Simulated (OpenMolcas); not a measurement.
**KT2/6-31++G(d,p) (spherical functions) run of CH2BFS (SMILES FB1CS1)**

Aim: the vertical singlet–triplet gap of CH2BFS at KT2/6-31++G** (spherical functions), from 2 runs. 

Program for the calculation: OpenMolcas 26.06.

1 further run of the same task is left out (set aside as unsound or not needed).

## 1. The molecule

CH2BFS: 6 atoms, total charge 0, spin state singlet. SMILES: `FB1CS1`. Geometry: relaxed at GFN2-xTB.

Bond lengths: F1–B2 1.308 Å, B2–C3 1.532 Å, B2–S4 1.738 Å, C3–S4 1.878 Å, C3–H5 1.082 Å, C3–H6 1.082 Å. Angles: F1–B2–C3 147.7°, F1–B2–S4 142.5°, C3–B2–S4 69.8°, B2–C3–S4 60.3°, B2–S4–C3 50.0°, B2–C3–H5 122.7°, B2–C3–H6 122.7°, S4–C3–H5 112.7°, S4–C3–H6 112.7°, H5–C3–H6 112.3°.

## 2. Energy and gradient at KT2/6-31++G(d,p) (spherical functions)

Contents of test.input:

```
* CH2BFS Kohn-Sham DFT

&gateway
  baslib=$CurrDir
  coord
  6
  angstrom
  F       -0.311210      -2.095970       0.296400
  B       -0.325700      -0.820760       0.006720
  C        0.383830       0.534770       0.088580
  S       -1.276980       0.403330      -0.778670
  H        1.184490       0.816770      -0.582770
  H        0.345570       1.161860       0.969730
  basis=6-31ppGss
  group=NoSym

&seward

&scf
  ksdft=KT2
  prorbitals=1 1

&alaska
```

The basis set 6-31++G** is read from a file made from the Basis Set Exchange's data (not shown).

Started as:

```
$ export MOLCAS_MEM=1860
$ pymolcas test.input > test.log
```

Standard output:

```text
--- Start Module: gateway ---
[...]
--- Stop Module: gateway /rc=_RC_ALL_IS_WELL_ ---
[...]
      Basis functions           88
[...]
--- Start Module: scf ---
[...]
       Convergence after  14 Iterations
[...]
::    Total KS-DFT energy                            -567.8285398830
[...]
      Total spin, S                                     0.0000000000
[...]
      Total electronic charge=   38.000000
      Total            charge=   -0.000000
[...]
      Dipole Moment (debye):
      Origin of the operator (angstrom)=   -0.5813   -0.3625   -0.2334
                   X=  1.0322E+00               Y=  7.3424E-01               Z=  3.9554E-01           Total=  1.3270E+00
      Quadrupole Moment (debye*angstrom):
[...]
--- Stop Module: scf /rc=_RC_ALL_IS_WELL_ ---
[...]
--- Start Module: alaska ---
[...]
 *              Molecular gradients               *
 **************************************************
  Irreducible representation: a
 ------------------------------------------------------------------------------------------
                              X                       Y                       Z
 ------------------------------------------------------------------------------------------
  F1               -1.11157887013480E-03    8.18128863767065E-03   -2.44332032534400E-03
  B2               -4.01759312951766E-03   -8.43084348503265E-03   -2.36873700219409E-04
  C3               -7.89194414836203E-03    1.06924672415332E-03   -4.51347054148554E-03
  S4                1.57372755088065E-02   -2.48221171350416E-03    9.05790537036388E-03
  H5               -2.48017939957945E-03    1.31102848883291E-03    1.20715744558808E-03
  H6               -2.35979961219476E-04    3.51491347938104E-04   -3.07139824888258E-03
 ------------------------------------------------------------------------------------------
--- Stop Module: alaska /rc=_RC_ALL_IS_WELL_ ---
[...]
```

It took 9.3 s on 1 thread of AMD EPYC 9R45 (Zen 5), shared host; peak memory 0.48 GiB.

## 3. The triplet

Contents of test.inp:

```
* CH2BFS Kohn-Sham DFT
>>> EXPORT MOLCAS_PRINT=2

&gateway
 baslib = $CurrDir
 coord
 6
 angstrom
 F       -0.311210      -2.095970       0.296400
 B       -0.325700      -0.820760       0.006720
 C        0.383830       0.534770       0.088580
 S       -1.276980       0.403330      -0.778670
 H        1.184490       0.816770      -0.582770
 H        0.345570       1.161860       0.969730
 basis = 6-31ppGss
 group = NoSym

&seward

&scf
 uhf
 spin = 3
 ksdft = KT2
 prorbitals = 1 1

&alaska
```

The basis set 6-31++G** is read from a file made from the Basis Set Exchange's data (not shown).

Started as:

```
$ export MOLCAS_MEM=1860
$ pymolcas test.inp > test.log
```

Standard output:

```text
--- Start Module: gateway ---
[...]
--- Stop Module: gateway /rc=_RC_ALL_IS_WELL_ ---
[...]
      Basis functions           88
[...]
--- Start Module: scf ---
[...]
       Convergence after  31 Iterations
[...]
::    Total KS-DFT energy                            -567.6483106132
[...]
      Total spin, S                                     1.0012886557
[...]
      Total electronic charge=   38.000000
      Total            charge=   -0.000000
[...]
      Dipole Moment (debye):
      Origin of the operator (angstrom)=   -0.5813   -0.3625   -0.2334
                   X= -4.3511E-02               Y=  1.6397E+00               Z= -7.5762E-01           Total=  1.8068E+00
      Quadrupole Moment (debye*angstrom):
[...]
--- Stop Module: scf /rc=_RC_ALL_IS_WELL_ ---
[...]
--- Start Module: alaska ---
[...]
 *              Molecular gradients               *
 **************************************************
  Irreducible representation: a
 ------------------------------------------------------------------------------------------
                              X                       Y                       Z
 ------------------------------------------------------------------------------------------
  F1               -5.45617039589164E-03    3.18227719718482E-02    9.04108289657035E-03
  B2               -3.40908302786433E-02    2.54227120002082E-03   -4.37028417375586E-02
  C3               -2.32182652975954E-03    2.61570569483629E-02   -1.32844996114909E-02
  S4                5.62219594907969E-02   -4.61989622696333E-02    3.41372356562157E-02
  H5               -2.21971371684675E-02   -1.81106390879449E-03    8.59568267441491E-03
  H6                7.84400488197629E-03   -1.25120739417870E-02    5.21334012182351E-03
 ------------------------------------------------------------------------------------------
--- Stop Module: alaska /rc=_RC_ALL_IS_WELL_ ---
[...]
```

Run time: 18 s. Hardware: 1 thread of AMD EPYC 9R45 (Zen 5), shared host; peak memory 0.48 GiB.

## 4. Outcome

At KT2/6-31++G** (spherical functions):

```
                                        quantity          value
                           singlet: total energy  -567.82854 Eh
                          singlet: dipole moment         1.33 D
                            singlet: HOMO energy       -6.59 eV
                            singlet: LUMO energy       -1.48 eV
                          singlet: HOMO–LUMO gap        5.10 eV
               singlet: largest force on an atom     0.942 eV/Å
                           triplet: total energy  -567.64831 Eh
                          triplet: dipole moment         1.81 D
     triplet: HOMO energy (highest over α and β)       -2.16 eV
                                   triplet: ⟨S²⟩          2.004
               triplet: largest force on an atom     4.133 eV/Å
vertical energy of the triplet above the singlet       4.904 eV
```

At this shape the triplet lies 4.90 eV (473 kJ/mol) above the singlet. The largest force (singlet) is 0.94 eV/Å: the shape isn't a stationary point for this species at this level. Mulliken charges (singlet) run from -0.65 on C3 to +0.58 on B2; in a basis this large or diffuse they mean little. Mulliken charges (triplet) run from -0.51 on C3 to +0.40 on B2; in a basis this large or diffuse they mean little.
